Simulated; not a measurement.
**MnI3 (ReO3 type): how the settings move a single-point run**

Question: which choices in the input matter for MnI3 (ReO3 type)?

Computed with an electronic-structure code (reference: DFT PBE+U, scalar-relativistic, plane waves, PAW, unless a step's input says otherwise).

2 further runs of the same task are left out: 2 that didn't finish. Runs told in other sessions of the task aren't counted.

### 1 The system as given

The structure is cubic, space group Pm-3m (No. 221). Conventional cell: a = 5.749 Å, b = 5.749 Å, c = 5.749 Å, α = 90.00°, β = 90.00°, γ = 90.00°. Around Mn (site symmetry m-3m) lie 6 I at 2.87 Å. I (site symmetry 4/mmm) is surrounded by 2 Mn at 2.87 Å.

Coordinates:

```cif
data_structure
_symmetry_space_group_name_H-M 'Pm-3m'
_symmetry_Int_Tables_number 221
_cell_length_a 5.7493
_cell_length_b 5.7493
_cell_length_c 5.7493
_cell_angle_alpha 90.000
_cell_angle_beta 90.000
_cell_angle_gamma 90.000
_cell_volume 190.04
loop_
_atom_site_label
_atom_site_type_symbol
_atom_site_symmetry_multiplicity
_atom_site_Wyckoff_symbol
_atom_site_fract_x
_atom_site_fract_y
_atom_site_fract_z
_atom_site_occupancy
Mn1 Mn 1 a 0.00000 0.00000 0.00000 1
I1 I 3 d 0.50000 0.00000 0.00000 1
```

### 2 Reference

input.yaml

```yaml
crystal:
  lattice:
    - [5.7493017988, 0.0, 0.0]
    - [0.0, 5.7493017988, 0.0]
    - [0.0, 0.0, 5.7493017988]
  atoms:
    - { symbol: Mn, position: [0.0, 0.0, 0.0], spin: 5.04 }
    - { symbol: I, position: [0.5, 0.0, 0.0] }
    - { symbol: I, position: [0.0, 0.0, 0.5] }
    - { symbol: I, position: [0.0, 0.5, 0.0] }
basis:
  ecutwfc: 420
  ecutrho_ratio: 4
kpoints:
  mp_grid: { grid: [6, 6, 6] }
  band_path:
    path:
      - [[0.0, 0.0, 0.0], [0.0, 0.5, 0.0], [0.5, 0.5, 0.0], [0.0, 0.0, 0.0], [0.5, 0.5, 0.5], [0.0, 0.5, 0.0]]
      - [[0.5, 0.5, 0.5], [0.5, 0.5, 0.0]]
    npoints: 14
hamiltonian:
  xc: pbe
  hubbard: { sites: [{ species: Mn, l: d, u_eff: 3.9 }] }
scf:
  occupations: { method: gaussian, width: 0.05 }
  lower_state_search: "off"
  n_extra_bands: 19
output:
  forces: true
  stress: true
  eigenvalues: true
  populations: true
  hubbard: { sites: [{ species: Mn, l: d }] }
  dos: { projected: true, de: 0.02, nscf_kmesh: { grid: [9, 9, 9] } }
  bader: true
  write_density: true
  write_potential: true
  elf: true
  volumetric_format: npy
magnetization:
  spin_polarized: true
checkpoint:
  read: start.run
  write: ck
  compress: false
  write_wavefunctions: false
  write_every: 100000
```

On the command line:

```console
> dft run input.yaml --threads 2 --pin off --max-ram 2662MiB --backend cpu --events-out ev --progress --plain --runs-dir out
```

The main lines of its log:

```text
[...]
Basis set: ecut = 420 eV, 3743 PW (Γ), exchange–correlation on 80×80×80 points (8 copies of the dense FFT grid, shifted against one another)
[...]
Magnetic group: BNS 221.92 (UNI 1594), of the structure as read, at distance tolerance 5.7e-5 Å
k-points: 20 of 216
[...]
SCF iter   1: F=—  HF=-26437.210688 eV  |F-HF|=—  |Δ(HF+E_count)|=         —  Δρ=2.11e-6 (↑2.11e-6 ↓1.32e-6)  dr2=4.57e-9  dr2_m=4.01e-9  M=4.195 μB ∫|m|=5.386 μB  β_m=0.30  ethr=5.90e-7  ⟨swp⟩=4.6  Hψ=16739  notcnv=0
[...]
preconditioner: auto → none  [metal: Δε(μ)=0.008 eV  Ē_g=11.982 eV  σ=0.050 eV  W_gap=0.09  n_scr=32 (ndim 8)  ℏωp=14.3 eV  f_vac=0.284  D(μ)=4.23/eV (n_scr^D=26)]
SCF iter   2: F=—  HF=-26437.210687 eV  |F-HF|=—  |Δ(HF+E_count)|=   1.82e-6  Δρ=1.01e-6 (↑1.01e-6 ↓1.01e-6)  dr2=5.42e-10  dr2_m=1.66e-9  M=4.195 μB ∫|m|=5.386 μB  β_m=0.34  ethr=6.93e-12  ⟨swp⟩=13.2  Hψ=13730  notcnv=0
SCF iter   3: F=-26437.210687 eV  HF=-26437.210687 eV  |F-HF|=1.35e-9  |Δ(HF+E_count)|=   1.36e-9  Δρ=7.98e-7 (↑7.98e-7 ↓7.90e-7)  dr2=1.95e-10  dr2_m=1.05e-9  M=4.195 μB ∫|m|=5.386 μB  ethr=1.00e-12  ⟨swp⟩=4.2  Hψ=8421  notcnv=0
[...]
SCF converged after 3 iterations
Magnetization: 4.1954 μB (35.0977 up, 30.9023 down)
[...]
Free energy (F): -26437.210687 eV
[...]
E sigma→0 (E₀):  -26437.208040 eV
[...]
Fermi energy:    2.665194 eV
[...]
  P = ⅓ Tr σ = 0.0017 GPa (0.017 kbar)
[...]
```

Run time: 55 s. Hardware: 2 threads of Arm Neoverse V2, shared host; peak memory 1.3 GiB.

### 3 Changing settings: mp_grid.grid [8, 8, 8], lower_state_search left out

input.yaml

```yaml
crystal:
  lattice:
    - [5.7493017988, 0.0, 0.0]
    - [0.0, 5.7493017988, 0.0]
    - [0.0, 0.0, 5.7493017988]
  atoms:
    - { symbol: Mn, position: [0.0, 0.0, 0.0], spin: 4.0 }
    - { symbol: I, position: [0.5, 0.0, 0.0] }
    - { symbol: I, position: [0.0, 0.0, 0.5] }
    - { symbol: I, position: [0.0, 0.5, 0.0] }
basis:
  ecutwfc: 420
  ecutrho_ratio: 4
kpoints:
  mp_grid: { grid: [8, 8, 8] }
hamiltonian:
  xc: pbe
  hubbard: { sites: [{ species: Mn, l: d, u_eff: 3.9 }] }
scf:
  occupations: { method: gaussian, width: 0.05 }
output:
  forces: true
  stress: true
magnetization:
  spin_polarized: true
```

On the command line:

```console
> dft run input.yaml --threads 2 --pin off --max-ram 2662MiB --backend cpu --events-out ev --progress --plain --runs-dir out
```

Log, cut to the lines that bear on the results:

```text
Warning: RAYON_NUM_THREADS=2 ignored (pool sized by the plan → 2); use --threads N
Mn: projections on atomic orbitals take those of the free atom [Ne] 3s2 3p6 3d5 4s2, of charge +0.00 (hamiltonian.pseudopotentials.projection_atoms); the dataset's partial waves leave at most 9.0e-7 of an orbital's norm unspanned inside its sphere
I: projections on atomic orbitals take those of the free atom [Kr] 4d10 5s2 5p5, of charge +0.00 (hamiltonian.pseudopotentials.projection_atoms); the dataset's partial waves leave at most 9.4e-6 of an orbital's norm unspanned inside its sphere
[...]
Pseudopotentials: kind: paw
Pseudopotential: Mn, paw, valence charge 15, recommended cutoff 420 eV (normal), Mn.paw
Pseudopotential: I, paw, valence charge 17, recommended cutoff 420 eV (normal), I.paw
Functional definition: PBE
[...]
Crystal: 4 atoms, lattice volume = 190.040 Å³
Basis set: ecut = 420 eV, 3743 PW (Γ), exchange–correlation on 80×80×80 points (8 copies of the dense FFT grid, shifted against one another)
Bands: 42, of which v1, the nominal top of the filled ones, is band 33 counted from 1 (32 counted from 0)
Symmetry: 48 space group operations
Space group: Pm-3m (ITA 221), of the structure as read, at distance tolerance 5.7e-5 Å
Magnetic group: BNS 221.92 (UNI 1594), of the structure as read, at distance tolerance 5.7e-5 Å
k-points: 35 of 512
[...]
Starting moments: Σ|m| = 4 μB on 1 of 4 sites
[...]
spin=Collinear: Resta preconditioning applied to the charge; magnetization (m = ρ↑ − ρ↓) channel mixes plain (no charge-response kernel on spin).
[...]
spin-set hold released at iteration 6 (site moments contracting): the magnetisation degrees of freedom join the quasi-Newton model from the next iteration; the mixer history was flushed
[...]
SCF iter  13: F=-26437.220456 eV  HF=-26437.220456 eV  |F-HF|=5.71e-8  |Δ(HF+E_count)|=   1.70e-7  Δρ=1.68e-6 (↑1.68e-6 ↓9.95e-7)  dr2=2.15e-8  dr2_m=5.60e-10  M=4.769 μB ∫|m|=5.043 μB  ethr=1.52e-10  ⟨swp⟩=14.3  Hψ=14497  notcnv=0
[...]
SCF converged after 13 iterations
Magnetization: 4.7688 μB (35.3844 up, 30.6156 down)
Absolute magnetization: 5.0431 μB (∫|ρ↑−ρ↓|, with the PAW one-centre terms)
Spin contamination: 0.1791 ħ² per cell (⟨S²⟩ above its minimum at these occupations)
Per-site moments (μB) at R_I (Å): [(4.572221987424401, 1.1857934960025), (-0.01097493856797316, 1.1857934960025), (-0.010974938567974464, 1.1857934960025), (-0.010974938567975198, 1.1857934960025)]
Free energy (F): -26437.220456 eV
[...]
E sigma→0 (E₀):  -26437.219090 eV
Entropy (-TS):   -0.002732 eV (-0.683 meV/atom)
Fermi energy:    2.632853 eV
[...]
--- Forces (eV/Å), atoms counted from 1 ---
  atom   1  Mn    -0.00000000     0.00000000    -0.00000000
  atom   2  I     -0.00000000    -0.00000000     0.00000000
  atom   3  I      0.00000000     0.00000000     0.00000000
  atom   4  I      0.00000000    -0.00000000     0.00000000
[...]
--- Stress (GPa, compression-positive) ---
       -0.061557       0.000000       0.000000
        0.000000      -0.061557       0.000000
        0.000000       0.000000      -0.061557
  P = ⅓ Tr σ = -0.0616 GPa (-0.616 kbar)
Occupation matrices written to <dir>
```

It took 27 s on 2 threads of Arm Neoverse V2, shared host; peak memory 0.82 GiB.

Changing the k-point mesh and search for lower states moves the energy by -2.4 meV/atom, and the absolute moment goes from 5.39 to 5.04 μB.

### 4 Changed: starting moments, xc_grid 1, pseudopotentials.kind nc, lower_state_search left out, spin_polarized left out

input.yaml

```yaml
crystal:
  lattice:
    - [5.7493017988, 0.0, 0.0]
    - [0.0, 5.7493017988, 0.0]
    - [0.0, 0.0, 5.7493017988]
  atoms:
    - { symbol: Mn, position: [0.0, 0.0, 0.0] }
    - { symbol: I, position: [0.5, 0.0, 0.0] }
    - { symbol: I, position: [0.0, 0.0, 0.5] }
    - { symbol: I, position: [0.0, 0.5, 0.0] }
basis:
  ecutwfc: 420
  ecutrho_ratio: 4
  xc_grid: 1
kpoints:
  mp_grid: { grid: [6, 6, 6] }
hamiltonian:
  xc: pbe
  hubbard: { sites: [{ species: Mn, l: d, u_eff: 3.9 }] }
  pseudopotentials: { kind: nc }
scf:
  occupations: { method: gaussian, width: 0.05 }
output:
  forces: true
  stress: true
```

On the command line:

```console
> dft run input.yaml --threads 2 --pin off --max-ram 2662MiB --backend cpu --events-out ev --progress --plain --runs-dir out
```

Log, cut to the lines that bear on the results:

```text
Warning: basis.ecutwfc = 420 eV is below the records' recommended 1306.14654 eV, and the density's cutoff is lower with it unless basis.ecutrho_ratio is high enough to keep the records' density cutoff: compare with a run at a higher cutoff
Warning: basis.ecutrho_ratio = 4 (ecutrho = 1680 eV) is below the records' recommended 5224.586159 eV
Warning: basis.ecutrho_ratio 4 (ecutrho = 1680 eV, dense FFT grid 40×40×40): the grid does not resolve the core-correction charge of Mn (measure 0.34 e/Å^2.5); warned from 0.08. The energy and each atom's force then go with where the atoms sit on the grid: on a 12-atom cubic HfO2 cell [...]
Warning: RAYON_NUM_THREADS=2 ignored (pool sized by the plan → 2); use --threads N
[...]
Pseudopotentials: kind: nc
Pseudopotential: Mn, nc, valence charge 15, recommended cutoff 1306.14654 eV (normal), Mn.nc.paw
Pseudopotential: I, nc, valence charge 7, recommended cutoff 952.398519 eV (normal), I.nc.paw
[... 1 set-up line as earlier in the session ...]
[...]
Crystal: 4 atoms, lattice volume = 190.040 Å³
Basis set: ecut = 420 eV, 3743 PW (Γ)
Bands: 22, of which v1, the nominal top of the filled ones, is band 18 counted from 1 (17 counted from 0)
[... 2 set-up lines as earlier in the session ...]
k-points: 20 of 216
[...]
SCF iter   1: F=—  HF=-4060.251071 eV  |F-HF|=—  |Δ(HF+E_count)|=         —  Δρ=1.58e-1  dr2=2.58e1  ethr=3.10e-3  ⟨swp⟩=7.2  Hψ=5661  notcnv=0
[...]
SCF iter  18: F=-4053.538893 eV  HF=-4053.538893 eV  |F-HF|=8.82e-8  |Δ(HF+E_count)|=   8.60e-7  Δρ=7.77e-6  dr2=9.01e-8  ethr=2.78e-10  ⟨swp⟩=3.5  Hψ=1947  notcnv=0
[...]
SCF converged after 18 iterations
Free energy (F): -4053.538893 eV
[...]
E sigma→0 (E₀):  -4053.527410 eV
Entropy (-TS):   -0.022966 eV (-5.741 meV/atom)
Fermi energy:    1.423411 eV
[...]
--- Forces (eV/Å), atoms counted from 1 ---
  atom   1  Mn     0.00000000     0.00000000     0.00000000
  atom   2  I     -0.00000000    -0.00000000     0.00000000
  atom   3  I     -0.00000000     0.00000000     0.00000000
  atom   4  I     -0.00000000     0.00000000     0.00000000
[...]
--- Stress (GPa, compression-positive) ---
       -4.855295       0.000000       0.000000
        0.000000      -4.855295       0.000000
        0.000000       0.000000      -4.855295
  P = ⅓ Tr σ = -4.8553 GPa (-48.553 kbar)
Occupation matrices written to <dir>
```

Wall time 5.2 s (2 threads of Arm Neoverse V2, shared host); peak memory 0.39 GiB.

Total energies don't compare across a change of potentials; the pressure goes from 0.0 to -4.9 GPa and the absolute moment goes from 5.39 to 0.00 μB. The spin polarisation, numerical grids and search for lower states changed too. The cutoff is far under what these potentials recommend, so these values carry a basis error that can be large.

### 5 Changing settings: occupations.method tetrahedron_uncorrected, width left out, lower_state_search left out

input.yaml

```yaml
crystal:
  lattice:
    - [5.7493017988, 0.0, 0.0]
    - [0.0, 5.7493017988, 0.0]
    - [0.0, 0.0, 5.7493017988]
  atoms:
    - { symbol: Mn, position: [0.0, 0.0, 0.0], spin: 4.0 }
    - { symbol: I, position: [0.5, 0.0, 0.0] }
    - { symbol: I, position: [0.0, 0.0, 0.5] }
    - { symbol: I, position: [0.0, 0.5, 0.0] }
basis:
  ecutwfc: 420
  ecutrho_ratio: 4
kpoints:
  mp_grid: { grid: [6, 6, 6] }
hamiltonian:
  xc: pbe
  hubbard: { sites: [{ species: Mn, l: d, u_eff: 3.9 }] }
scf:
  occupations: { method: tetrahedron_uncorrected }
output:
  forces: true
  stress: true
magnetization:
  spin_polarized: true
```

On the command line:

```console
> dft run input.yaml --threads 2 --pin off --max-ram 2662MiB --backend cpu --events-out ev --progress --plain --runs-dir out
```

Log, cut to the lines that bear on the results:

```text
Warning: RAYON_NUM_THREADS=2 ignored (pool sized by the plan → 2); use --threads N
Mn: projections on atomic orbitals take those of the free atom [Ne] 3s2 3p6 3d5 4s2, of charge +0.00 (hamiltonian.pseudopotentials.projection_atoms); the dataset's partial waves leave at most 9.0e-7 of an orbital's norm unspanned inside its sphere
I: projections on atomic orbitals take those of the free atom [Kr] 4d10 5s2 5p5, of charge +0.00 (hamiltonian.pseudopotentials.projection_atoms); the dataset's partial waves leave at most 9.4e-6 of an orbital's norm unspanned inside its sphere
[...]
[... 4 set-up lines as earlier in the session ...]
[...]
Crystal: 4 atoms, lattice volume = 190.040 Å³
[...]
Absolute magnetization: 5.0791 μB (∫|ρ↑−ρ↓|, with the PAW one-centre terms)
Spin contamination: 0.4471 ħ² per cell (⟨S²⟩ above its minimum at these occupations)
Per-site moments (μB) at R_I (Å): [(4.577189394048428, 1.1857934960025), (-0.07106752711699463, 1.1857934960025), (-0.07106752711699597, 1.1857934960025), (-0.07106752711699534, 1.1857934960025)]
Free energy (F): -26437.173219 eV
[...]
E sigma→0 (E₀):  -26437.173219 eV
Entropy (-TS):   -0.001543 eV (-0.386 meV/atom)
Fermi energy:    2.612395 eV
[...]
--- Forces (eV/Å), atoms counted from 1 ---
  atom   1  Mn    -0.00000000     0.00000000     0.00000000
  atom   2  I      0.00000000    -0.00000000     0.00000000
  atom   3  I      0.00000000     0.00000000     0.00000000
  atom   4  I      0.00000000     0.00000000     0.00000000
[...]
--- Stress (GPa, compression-positive) ---
        0.042722      -0.000000      -0.000000
        0.000000       0.042722       0.000000
       -0.000000       0.000000       0.042722
  P = ⅓ Tr σ = 0.0427 GPa (0.427 kbar)
--- Band table (eV; the first three rows and the last of 40) ---
[...]
Occupation matrices written to <dir>
```

Wall time 17 s (2 threads of Arm Neoverse V2, shared host); peak memory 0.66 GiB.

Changing the smearing and search for lower states moves the energy by +8.7 meV/atom (σ→0 values), and the absolute moment goes from 5.39 to 5.08 μB.

### 6 Changing settings: ecutwfc 550 eV, xc_grid 4, lower_state_search standard

input.yaml

```yaml
crystal:
  lattice:
    - [5.7493017988, 0.0, 0.0]
    - [0.0, 5.7493017988, 0.0]
    - [0.0, 0.0, 5.7493017988]
  atoms:
    - { symbol: Mn, position: [0.0, 0.0, 0.0], spin: 4.0 }
    - { symbol: I, position: [0.5, 0.0, 0.0] }
    - { symbol: I, position: [0.0, 0.0, 0.5] }
    - { symbol: I, position: [0.0, 0.5, 0.0] }
basis:
  ecutwfc: "550 eV"
  ecutrho_ratio: 4
  xc_grid: 4
kpoints:
  mp_grid: { grid: [6, 6, 6] }
hamiltonian:
  xc: pbe
  hubbard: { sites: [{ species: Mn, l: d, u_eff: 3.9 }] }
scf:
  occupations: { method: gaussian, width: 0.05 }
  lower_state_search: standard
output:
  forces: true
  stress: true
magnetization:
  spin_polarized: true
```

On the command line:

```console
> dft run input.yaml --threads 2 --pin off --max-ram 2662MiB --backend cpu --events-out ev --progress --plain --runs-dir out
```

Log, cut to the lines that bear on the results:

```text
Warning: RAYON_NUM_THREADS=2 ignored (pool sized by the plan → 2); use --threads N
Mn: projections on atomic orbitals take those of the free atom [Ne] 3s2 3p6 3d5 4s2, of charge +0.00 (hamiltonian.pseudopotentials.projection_atoms); the dataset's partial waves leave at most 9.0e-7 of an orbital's norm unspanned inside its sphere
I: projections on atomic orbitals take those of the free atom [Kr] 4d10 5s2 5p5, of charge +0.00 (hamiltonian.pseudopotentials.projection_atoms); the dataset's partial waves leave at most 9.4e-6 of an orbital's norm unspanned inside its sphere
[...]
[... 4 set-up lines as earlier in the session ...]
[...]
Crystal: 4 atoms, lattice volume = 190.040 Å³
[...]
Magnetization: 4.1956 μB (35.0978 up, 30.9022 down)
Absolute magnetization: 5.3866 μB (∫|ρ↑−ρ↓|, with the PAW one-centre terms)
Spin contamination: 0.6812 ħ² per cell (⟨S²⟩ above its minimum at these occupations)
Per-site moments (μB) at R_I (Å): [(4.57875836517421, 1.1857934960025), (-0.14078154687937736, 1.1857934960025), (-0.14078154687937755, 1.1857934960025), (-0.1407815468793771, 1.1857934960025)]
Free energy (F): -26437.216541 eV
[...]
E sigma→0 (E₀):  -26437.213893 eV
Entropy (-TS):   -0.005297 eV (-1.324 meV/atom)
Fermi energy:    2.664951 eV
[...]
--- Forces (eV/Å), atoms counted from 1 ---
  atom   1  Mn    -0.00000000     0.00000000    -0.00000000
  atom   2  I      0.00000000    -0.00000000     0.00000000
  atom   3  I      0.00000000     0.00000000    -0.00000000
  atom   4  I      0.00000000    -0.00000000    -0.00000000
[...]
--- Stress (GPa, compression-positive) ---
        0.001776       0.000000       0.000000
        0.000000       0.001776       0.000000
       -0.000000       0.000000       0.001776
  P = ⅓ Tr σ = 0.0018 GPa (0.018 kbar)
Occupation matrices written to <dir>
```

Run time: 23 s. Hardware: 2 threads of Arm Neoverse V2, shared host; peak memory 1 GiB.

Changing the cutoff, numerical grids and search for lower states moves the energy by -1.5 meV/atom.

### 7 Comparison

| run | ending | energy change | pressure (GPa) | gap (eV) | abs. moment (μB) | force (eV/Å) | cycles | time |
| --- | --- | --- | --- | --- | --- | --- | --- | --- |
| reference | converged | 0 | 0.0 | 0.00 | 5.39 | 0.00 | - | 55 s |
| 1: mp_grid.grid [8, 8, 8], lower_state_search left out | converged | -2.4 meV/atom | -0.1 | 0.00 | 5.04 | 0.00 | 13 | 27 s |
| 2: starting moments, xc_grid 1, pseudopotentials.kind nc, lower_state_search left out, spin_polarized left out | converged | not comparable | -4.9 | 0.00 | 0.00 | 0.00 | 18 | 5.2 s |
| 3: occupations.method tetrahedron_uncorrected, width left out, lower_state_search left out | converged | +8.7 meV/atom (σ→0) | 0.0 | 0.00 | 5.08 | 0.00 | 14 | 17 s |
| 4: ecutwfc 550 eV, xc_grid 4, lower_state_search standard | converged | -1.5 meV/atom | 0.0 | 0.00 | 5.39 | 0.00 | 13 | 23 s |

Times don't compare one to one where runs were asked for different outputs or read a saved state (see the inputs); cycles may leave out searches for a lower state.

Residual by cycle in the longest SCF loop of each run; runs are numbered as in the table. The quantity is the density residual dr2, in eV.

| cycle | reference | run 1 | run 2 | run 3 | run 4 |
| --- | --- | --- | --- | --- | --- |
| 1 | 4.6e-9 | 178 | 25.8 | 179 | 180 |
| 3 | 1.9e-10 | 7.46 | 8.54 | 9.7 | 7.32 |
| 4 | - | 0.125 | 2.86 | 1.05 | 0.172 |
| 6 | - | 0.0197 | 2.6 | 0.00555 | 0.0269 |
| 7 | - | 0.00224 | 1 | 0.00323 | 0.00185 |
| 9 | - | 1.7e-4 | 0.616 | 1.5e-4 | 5.6e-4 |
| 10 | - | 3.5e-5 | 0.0913 | 2.3e-4 | 5.0e-5 |
| 12 | - | 1.2e-7 | 0.0011 | 6.4e-8 | 1.0e-7 |
| 13 | - | 2.2e-8 | 1.1e-4 | 1.3e-7 | 5.0e-8 |
| 15 | - | - | 4.1e-6 | - | - |
| 16 | - | - | 1.1e-6 | - | - |
| 18 | - | - | 9.0e-8 | - | - |

Run 2 ran under the cutoff that the potentials recommend, as the log warns, so basis error is mixed into its values, and swamps them where the cutoff is far short. Of the variants the dearest is «mp_grid.grid [8, 8, 8], lower_state_search left out» (27 s), the cheapest «starting moments, xc_grid 1, pseudopotentials.kind nc, lower_state_search left out, spin_polarized left out» (5.2 s), on a shared host.
